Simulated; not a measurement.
# SrAgH: a trial structure relaxed, part 3 of 3

Aim: relax SrAgH from this start, ZrSiTe type (P4/nmm, No. 129), and see where it ends.

DFT PBE, scalar-relativistic, plane waves, PAW. Earlier steps stand in the parts before.

### Step 5. Changed: basis.precision f64, hubbard.sites [{species: Ag, l: d, u_eff: 6.0}], hubbard.double_counting amf, occupations.method methfessel_paxton, occupations.width 0.005, eigensolver.kind davidson

Input file input.yaml:

```yaml
crystal:
  lattice:
    - [3.8146387962, 0.0, 0.0]
    - [0.0, 3.8146387962, 0.0]
    - [0.0, 0.0, 8.868476258]
  atoms:
    - { symbol: Sr, position: [0.5, 0.0, 0.8134020323] }
    - { symbol: Sr, position: [0.0, 0.5, 0.1865979677] }
    - { symbol: Ag, position: [0.0, 0.0, 0.5] }
    - { symbol: Ag, position: [0.5, 0.5, 0.5] }
    - { symbol: H, position: [0.5, 0.0, 0.0959306529] }
    - { symbol: H, position: [0.0, 0.5, 0.9040693471] }
basis:
  ecutwfc: 420
  precision: f64
kpoints:
  mp_grid: { grid: [10, 10, 4] }
hamiltonian:
  xc: pbe
  hubbard: { sites: [{ species: Ag, l: d, u_eff: 6.0 }], double_counting: amf }
scf:
  occupations: { method: methfessel_paxton, width: 0.005 }
  eigensolver: { kind: davidson }
output:
  forces: true
  eigenvalues: true
  stress: true
```

Started as:

```sh
> dft run input.yaml --threads 1 --pin off --max-ram 2560MiB --backend cpu --events-out ev --progress --plain --runs-dir out
```

Standard output, cut to the lines that bear on the results:

```text
Warning: RAYON_NUM_THREADS=1 ignored (pool sized by the plan → 1); use --threads N
Sr: projections on atomic orbitals take those of the free atom [Ar 3d10] 4s2 4p6 5s2, of charge +0.00 (hamiltonian.pseudopotentials.projection_atoms); the dataset's partial waves leave at most 2.8e-6 of an orbital's norm unspanned inside its sphere
[...]
  atom   3  Ag     0.00000000     0.00000000    -0.00000000
  atom   4  Ag    -0.00000000     0.00000000     0.00000000
  atom   5  H      0.00000000     0.00000000     0.01042317
  atom   6  H     -0.00000000     0.00000000    -0.01042317
[...]
--- Stress (GPa, compression-positive) ---
        0.008401      -0.000000       0.000000
       -0.000000       0.008401      -0.000000
        0.000000      -0.000000      -0.010232
  P = ⅓ Tr σ = 0.0022 GPa (0.022 kbar)
--- Band table (eV; the first three rows and the last of 63) ---
[...]
Occupation matrices written to <dir>
```

Wall time 61 s (1 thread of Arm Neoverse N1, shared host); peak memory 0.61 GiB.

| run | ending | energy change | pressure (GPa) | gap (eV) | force (eV/Å) | cycles | time |
| --- | --- | --- | --- | --- | --- | --- | --- |
| step 4 | converged | 0 | 0.0 | 0.00 | 0.01 | - | 2.6 min |
| variant | converged | -0.4 meV/atom (σ→0) (Hubbard term changed: no physical gain or loss) | 0.0 | 0.00 | 0.01 | 15 | 61 s |

Changing the arithmetic precision, Hubbard U, double counting of the Hubbard term, smearing and solver leaves the energy as it was (-0.4 meV/atom).

### Step 6. Results

The summary covers parts 1 to 3. Changes of volume or cell count from the first structure of part 1.

Formation energies count from the elements, computed with the same settings in runs not shown here.

```
                          quantity                                                                      value
                              cell  a = 3.815 Å, b = 3.815 Å, c = 8.868 Å, α = 90.00°, β = 90.00°, γ = 90.00°
                       space group                                                           P4/nmm (No. 129)
                            volume                                                              21.51 Å³/atom
                   gap on the mesh                                                               none (metal)
formation energy from the elements                                                             -0.219 eV/atom
```

In words: The space group stayed P4/nmm, and from the first guess the volume went from 18.80 to 21.51 Å³/atom. With -0.22 eV/atom it lies under the elements, which doesn't yet make it stable against other compounds of them.
